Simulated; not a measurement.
# BeH2: properties of a relaxed candidate, part 2 of 4

The task, for BeH2: see whether it has a gap, which orbitals make up the states near it and how charge is shared, tighten the relaxation, test it by its phonons and get its elastic tensor.

DFT PBE, scalar-relativistic, plane waves, PAW.

### Step 5. A stricter relaxation, on the response runs' mesh and smearing

The input, input.yaml:

```yaml
crystal:
  lattice:
    - [-2.0200998545, 2.0200998545, 3.0358960333]
    - [2.0200998545, -2.0200998545, 3.0358960333]
    - [2.0200998545, 2.0200998545, -3.0358960333]
  atoms:
    - { symbol: Be, position: [0.75, 0.25, 0.5] }
    - { symbol: Be, position: [0.0, 0.0, 0.0] }
    - { symbol: H, position: [0.0410067346, 0.125, 0.4160067346] }
    - { symbol: H, position: [0.375, 0.9589932654, 0.0839932654] }
    - { symbol: H, position: [0.875, 0.2910067346, 0.9160067346] }
    - { symbol: H, position: [0.7089932654, 0.625, 0.5839932654] }
basis:
  ecutwfc: 420
kpoints:
  mp_grid: { grid: [8, 8, 8] }
hamiltonian:
  xc: pbe
scf:
  occupations: { method: fixed }
output:
  forces: true
  stress: true
  eigenvalues: true
  write_density: true
  write_potential: true
  elf: true
  volumetric_format: npy
relax:
  adjacent_minimum: "off"
  f_tol: 0.001
  max_steps: 60
  cell: { stress_tol: 0.01 }
```

Command:

```
$ dft run input.yaml --threads 4 --pin off --max-ram 8192MiB --backend cpu --events-out ev --progress --plain --runs-dir out
```

The program printed:

```text
Warning: RAYON_NUM_THREADS=4 ignored (pool sized by the plan → 4); use --threads N
Engine: dft, x86_64-unknown-linux-gnu
Pseudopotentials: kind: paw
Pseudopotential: Be, paw, valence charge 2, recommended cutoff 420 eV (normal), Be.paw
Pseudopotential: H, paw, valence charge 1, recommended cutoff 420 eV (normal), H.paw
Functional definition: PBE
  parameter kappa = 0.804
  parameter beta = 0.06672455060314922
  exchange = pbe_x(kappa = kappa, mu = beta*pi^2/3)
  correlation = pbe_c(beta = beta)
Crystal: 6 atoms, lattice volume = 49.556 Å³
Basis set: ecut = 420 eV, 959 PW (Γ), exchange–correlation on 60×60×60 points (8 copies of the dense FFT grid, shifted against one another)
Bands: 10, of which v1, the nominal top of the filled ones, is band 4 counted from 1 (3 counted from 0)
Symmetry: 8 space group operations
Space group: I-42d (ITA 122), of the structure as read, at distance tolerance 3.7e-5 Å
k-points: 59 of 512 (time reversal used)
Non-local potential: Be, projectors of the file, l = 0: 2, l = 1: 2, l = 2: 1
Non-local potential: H, projectors of the file, l = 0: 2, l = 1: 1
PAW form: soft (Blöchl's): semilocal exchange-correlation on the pseudo side does not see the compensation charge
PAW one-centre angular grid: Be, 110 points (default); XC on 64 Gauss nodes
PAW one-centre angular grid: H, 110 points (default); XC on 64 Gauss nodes
Initial density: superposition of atomic densities (neutral atoms: chi_scale 0, normalization atom), corrected by the library's trained network
Initial wavefunctions: pseudopotential atomic-orbital guess
Functional: x = pbe(κ = 0.804, μ = 0.2195149727645171), c = pbe(β = 0.06672455060314922)
SCF iter   1: F=—  HF=-249.311494 eV  |F-HF|=—  |Δ(HF+E_count)|=         —  Δρ=2.62e-3  dr2=1.97e-3  ethr=1.77e-3  ⟨swp⟩=4.9  Hψ=3772  notcnv=0  defer=230
preconditioner: auto → none  [insulator: Δε(μ)=4.746 eV  Ē_g=11.819 eV  n_scr=8 (ndim 8)  ℏωp=14.9 eV  f_vac=0.000  ε∞_Penn≈2.6]
SCF iter   2: F=—  HF=-249.312459 eV  |F-HF|=—  |Δ(HF+E_count)|=   9.64e-4  Δρ=1.33e-3  dr2=4.93e-4  ethr=2.46e-5  ⟨swp⟩=2.3  Hψ=1215  notcnv=0  defer=236
SCF iter   3: F=—  HF=-249.312863 eV  |F-HF|=—  |Δ(HF+E_count)|=   4.04e-4  Δρ=4.46e-5  dr2=6.44e-7  ethr=6.16e-6  ⟨swp⟩=2.8  Hψ=844  notcnv=0  defer=236
SCF iter   4: F=—  HF=-249.312866 eV  |F-HF|=—  |Δ(HF+E_count)|=   3.48e-6  Δρ=1.05e-5  dr2=3.48e-8  ethr=8.05e-9  ⟨swp⟩=2.2  Hψ=716  notcnv=0  defer=99
iter 5 did not close the SCF: its close was put off for the readings that it lacked (scf_convergence_deferred on its scf_iter line)
SCF iter   5: F=-249.312866 eV  HF=-249.312866 eV  |F-HF|=5.99e-11  |Δ(HF+E_count)|=   7.86e-8  Δρ=4.67e-7  dr2=6.66e-11  ethr=4.35e-10  ⟨swp⟩=2.0  Hψ=727  notcnv=0  defer=99
SCF iter   6: F=-249.312866 eV  HF=-249.312866 eV  |F-HF|=8.53e-14  |Δ(HF+E_count)|=  7.45e-11  Δρ=5.98e-8  dr2=1.29e-12  ethr=1.00e-12  ⟨swp⟩=8.1  Hψ=3703  notcnv=0
SCF 1 converged in 6 iterations: F = -249.312866 eV  dr2 = 1.29e-12
relax step   1: F+E_penalty+E_count = -249.31286631 eV  Δ(F+E_penalty+E_count) = +0.000e0 eV  max|allowed force component| = 8.074e-4 eV/Å  Δτ_max = 0.0000 Å  P = +0.000 GPa  Ω = 49.556 Å³  (6 SCF iters, accepted)
Initial density: handed on by an earlier stage of this run
Initial wavefunctions: pseudopotential atomic-orbital guess (no wavefunctions were taken with the density)
iter 1 solved again at ethr=2.26e-8 eV; its pass at ethr=3.10e-3 eV (dr2=1.81e-6 eV) is discarded
SCF iter   1: F=—  HF=-249.312864 eV  |F-HF|=—  |Δ(HF+E_count)|=         —  Δρ=1.21e-7  dr2=4.28e-12  ethr=2.26e-8  ⟨swp⟩=3.0  Hψ=5273  notcnv=0  defer=232
eigensolver tolerance schedule: the retry pair's looser diagonalisation over-reported the residual by 423262.82 of it (diagonalisation noise at an unbounded share of the residual, at the tolerance the schedule requests for it); recorded, not acted on — ethr = c·dr2/N_el stays at c = 1.0e-1
preconditioner: auto → none  [insulator: Δε(μ)=4.752 eV  Ē_g=11.823 eV  n_scr=8 (ndim 8)  ℏωp=14.9 eV  f_vac=0.000  ε∞_Penn≈2.6]
SCF iter   2: F=—  HF=-249.312866 eV  |F-HF|=—  |Δ(HF+E_count)|=   2.05e-6  Δρ=4.05e-8  dr2=3.48e-13  ethr=1.00e-12  ⟨swp⟩=8.7  Hψ=3924  notcnv=0
SCF iter   3: F=-249.312866 eV  HF=-249.312866 eV  |F-HF|=1.14e-13  |Δ(HF+E_count)|=  2.84e-13  Δρ=2.39e-8  dr2=1.09e-13  ethr=1.00e-12  ⟨swp⟩=3.0  Hψ=1750  notcnv=0
SCF 2 converged in 3 iterations: F = -249.312866 eV  dr2 = 1.09e-13
relax step   2: F+E_penalty+E_count = -249.31286631 eV  Δ(F+E_penalty+E_count) = -1.990e-13 eV  max|allowed force component| = 8.079e-4 eV/Å  Δτ_max = 0.0000 Å  P = +0.000 GPa  Ω = 49.556 Å³  stress off target by 2.70e-3 GPa  SCF on the basis re-selected at this cell (its energy is not comparable with the rows above)  (3 SCF iters)
basis re-selected at this cell: Δ(F+E_penalty+E_count) = -1.990e-13 eV, ΔP = +0.000 GPa vs the last step (what re-selecting the basis moved, of the pressure what is left beyond the Pulay correction that the steps carried, after the strain that the cell walked since its last selection, with what the two solves' SCF thresholds leave and, on support functions, any second-order correction that the steps lacked; it is no measure of the basis error at this ecutwfc). This SCF's stress stands 2.70e-3 GPa from its target on what of the cell is left free (relax.cell.stress_tol is 1.00e-2 GPa) and its largest allowed force component is 8.08e-4 eV/Å (relax.f_tol is 1.00e-3 eV/Å): within both
SCF converged after 3 iterations
Free energy (F): -249.312866 eV
Harris-Foulkes:  -249.312866 eV  (|F-HF|=1.14e-13)
Internal energy: -249.312866 eV  (E = F + TS)
E sigma→0 (E₀):  -249.312866 eV
Fermi energy:    -1.300481 eV
--- Per-component energies (eV) ---
  E_band       = -32.773538
  E_kinetic    = 95.394457
  E_local      = -100.814882  (includes V_loc(G=0)·N_el)
  E_nonlocal   = 15.691230
  E_hartree    = 24.694323
  E_xc         = -74.640845
  E_vxc        = -86.742873  (∫ρ·V_xc dr)
  E_paw        = -121.403621  (= ΣΔE_a)
  E_vpaw       = -5.684889  (= ΣTr[D̂ρ^β])
  E_aug_tail   = -0.005226  (compensation charges beyond the density's cutoff)
  E_ewald      = -88.228301
  E_smearing   = -0.000000  (= −TS)
  E_closure    = 0.000000  (closes the sum)
  Σ components = -249.312866   (vs F -249.312866, Δ=0.00e0)
--- Forces (eV/Å), atoms counted from 1 ---
  atom   1  Be    -0.00000000     0.00000000    -0.00000000
  atom   2  Be    -0.00000000    -0.00000000    -0.00000000
  atom   3  H      0.00000000     0.00080786     0.00000000
  atom   4  H     -0.00080786     0.00000000     0.00000000
  atom   5  H      0.00080786     0.00000000    -0.00000000
  atom   6  H      0.00000000    -0.00080786     0.00000000
  max |Σ_I F_I| component: 1.05e-16 eV/Å
--- Stress (GPa, compression-positive) ---
        0.001457       0.000000       0.000000
        0.000000       0.001457       0.000000
        0.000000       0.000000      -0.002700
  P = ⅓ Tr σ = 0.0001 GPa (0.001 kbar)
--- Band table (eV; the first three rows and the last of 59) ---
  k-point 0: bands = ["-8.2124", "-2.1642", "-2.1642", "-1.3005", "4.9788", "4.9788", "5.8585", "7.7416", "8.6826", "9.8106"]
  k-point 1: bands = ["-8.0079", "-2.4579", "-2.3480", "-1.5010", "4.4080", "5.1062", "6.6919", "7.5558", "8.5803", "10.3126"]
  k-point 2: bands = ["-7.4077", "-3.1157", "-2.7379", "-2.1308", "3.7660", "5.2574", "6.4777", "8.1775", "9.7243", "11.3107"]
  k-point 58: bands = ["-5.4064", "-5.4064", "-3.2776", "-3.2776", "5.1287", "5.1287", "10.1292", "10.1292", "11.4793", "11.4793"]
--- Relaxed structure (1 steps of the walk, 1 accepted, 1 SCFs on fresh bases) ---
  F+E_penalty+E_count = -249.31286631 eV   max|allowed force component| = 8.079e-4 eV/Å   (the final SCF, on the basis selected at the relaxed cell)
  cell:  # Å, volume = 49.5556 Å³
    - [-2.0200998545, 2.0200998545, 3.0358960333]
    - [2.0200998545, -2.0200998545, 3.0358960333]
    - [2.0200998545, 2.0200998545, -3.0358960333]
  atoms:
    - { symbol: Be, position: [0.7500000000000001, 0.24999999999999992, 0.5000000000000001] }
    - { symbol: Be, position: [0.0, 0.0, 0.0] }
    - { symbol: H, position: [0.0410067346, 0.125, 0.4160067346] }
    - { symbol: H, position: [0.37499999999999994, 0.9589932653999999, 0.08399326540000002] }
    - { symbol: H, position: [0.875, 0.29100673459999993, 0.9160067345999999] }
    - { symbol: H, position: [0.7089932654, 0.625, 0.5839932654] }
```

Run time: 2.2 s. Hardware: 4 threads of Intel Xeon Platinum 8259CL at 2.50GHz (Skylake/Cascade Lake), shared host; peak memory 0.4 GiB.

Step by step:

```
step  energy from step 1 (eV/cell)  largest force component (eV/Å)  pressure (GPa)  volume (Å³)
   1                        0.0000                          0.0008            0.00        49.56
   2                        0.0000                          0.0008            0.00        49.56
```

Step 1 is the start. Step 2 repeats the geometry before it on a plane-wave basis chosen anew for that cell, so its energy need not be comparable with the rows above.

Lengths and angles in the start's conventional setting:

|  | before | after | change |
| --- | --- | --- | --- |
| a (Å) | 4.040 | 4.040 | 0.0 % |
| b (Å) | 4.040 | 4.040 | 0.0 % |
| c (Å) | 6.072 | 6.072 | 0.0 % |
| volume (Å³/atom) | 8.26 | 8.26 | 0.0 % |
| shortest distance (Å) | 1.430 | 1.430 | 0.0 % |
| space group (0.01 Å) | I-42d | I-42d | same |

Forces and stress were held to the start's 8 operations: a distortion of lower symmetry was not tested.

Axes a, b and c in the maps are those of this run's conventional cell (a, b, c = 4.040, 4.040, 6.072 Å).

Density in a lattice plane of the grid's cell (edges 4.04 and 6.07 Å, at 0.000 of the third edge), which holds Be.

Ten even steps from ' ' (0.01 e/Å³) to '@' (0.42 e/Å³):
```
::==**####++==::::::==++####**==
==++##@@@@%%**==--==**%%@@@@##++
--==**%%@@@@##++==++##@@@@%%**==
::::==++####**==::==**####++==::
....::--==++==::..::==++==--::..
    ....--====--::--====--....  
      ..::--==========--::..    
        ..::----------::..      
        ....::::::::::....      
            ..........          
                                
                                
                                
                                
......                      ....
::::::....              ....::::
------::..              ..::----
======--::..          ..::--====
::--====--::..      ..::--====--
..::==++==--::......::--==++==::
```
Columns run along the first of these edges and rows up along the second, over one cell in 16 and 20 even steps from the bottom left corner. Atoms in the plane (fractional): Be at (0.50, 0.75), Be at (0.00, 0.00).

ELF in the same plane.

Ten even steps from ' ' (0.00) to '@' (0.98):
```
  ..==##%%%%**--..--**%%%%##==..
..--%%@@@@@@%%==::==%%@@@@@@%%--
::==%%@@@@@@##--..--%%@@@@@@%%==
::--##%%%%%%==      ==##%%%%##--
....--====--..      ..--====--..
    ....::::..        ::::....  
      ..::--::......::--::..    
      ..--==--::::::--==--..    
        ..::::::::::::::..      
              ......            
                                
                                
                                
                                
....                          ..
::::::::..              ..::::::
::::------..          ..------::
....::--::..          ..::--::..
    ..::::::..      ..::::::..  
    ..--====--......--====--..  
```
Columns run along the first of these edges and rows up along the second, over one cell in 16 and 20 even steps from the bottom left corner. Atoms in the plane (fractional): Be at (0.50, 0.75), Be at (0.00, 0.00).

Both are smooth fields of the valence electrons: close to the nuclei they are not physical.

Outside the cores ELF peaks at 1.00 at H.

### Step 6. Variant: mp_grid.grid [12, 12, 12]

input.yaml, as its differences from that of step 5:

```diff
@@ -15,3 +15,3 @@
 kpoints:
-  mp_grid: { grid: [8, 8, 8] }
+  mp_grid: { grid: [12, 12, 12] }
 hamiltonian:
@@ -22,12 +22,3 @@
   forces: true
+  eigenvalues: true
   stress: true
-  eigenvalues: true
-  write_density: true
-  write_potential: true
-  elf: true
-  volumetric_format: npy
-relax:
-  adjacent_minimum: "off"
-  f_tol: 0.001
-  max_steps: 60
-  cell: { stress_tol: 0.01 }
```

Command:

```
$ dft run input.yaml --threads 4 --pin off --max-ram 8192MiB --backend cpu --events-out ev --progress --plain --runs-dir out
```

The program printed, cut to the lines that bear on the results:

```text
Warning: RAYON_NUM_THREADS=4 ignored (pool sized by the plan → 4); use --threads N
[...]
[... 4 set-up lines as earlier in the session ...]
[...]
Crystal: 6 atoms, lattice volume = 49.556 Å³
[...]
  atom   5  H      0.00081231    -0.00000000    -0.00000000
  atom   6  H      0.00000000    -0.00081231     0.00000000
[...]
--- Stress (GPa, compression-positive) ---
        0.001583      -0.000000       0.000000
       -0.000000       0.001583       0.000000
        0.000000       0.000000      -0.002476
  P = ⅓ Tr σ = 0.0002 GPa (0.002 kbar)
--- Band table (eV; the first three rows and the last of 163) ---
  k-point 0: bands = ["-8.2124", "-2.1642", "-2.1642", "-1.3005", "4.9788", "4.9788", "5.8585", "7.7416", "8.6826"]
[...]
```

Run time: 2.1 s. Hardware: 4 threads of Intel Xeon Platinum 8259CL at 2.50GHz (Skylake/Cascade Lake), shared host; peak memory 0.45 GiB.

| run | ending | energy change | pressure (GPa) | gap (eV) | force (eV/Å) | cycles | time |
| --- | --- | --- | --- | --- | --- | --- | --- |
| step 5 | converged | 0 | 0.0 | 4.75 | 0.00 | 9 | 2.2 s |
| variant | converged | 0.0 meV/atom | 0.0 | 4.75 | 0.00 | 6 | 2.1 s |

Changing the k-point mesh leaves the energy as it was (0.0 meV/atom).

(Continued in part 3 of 4.)
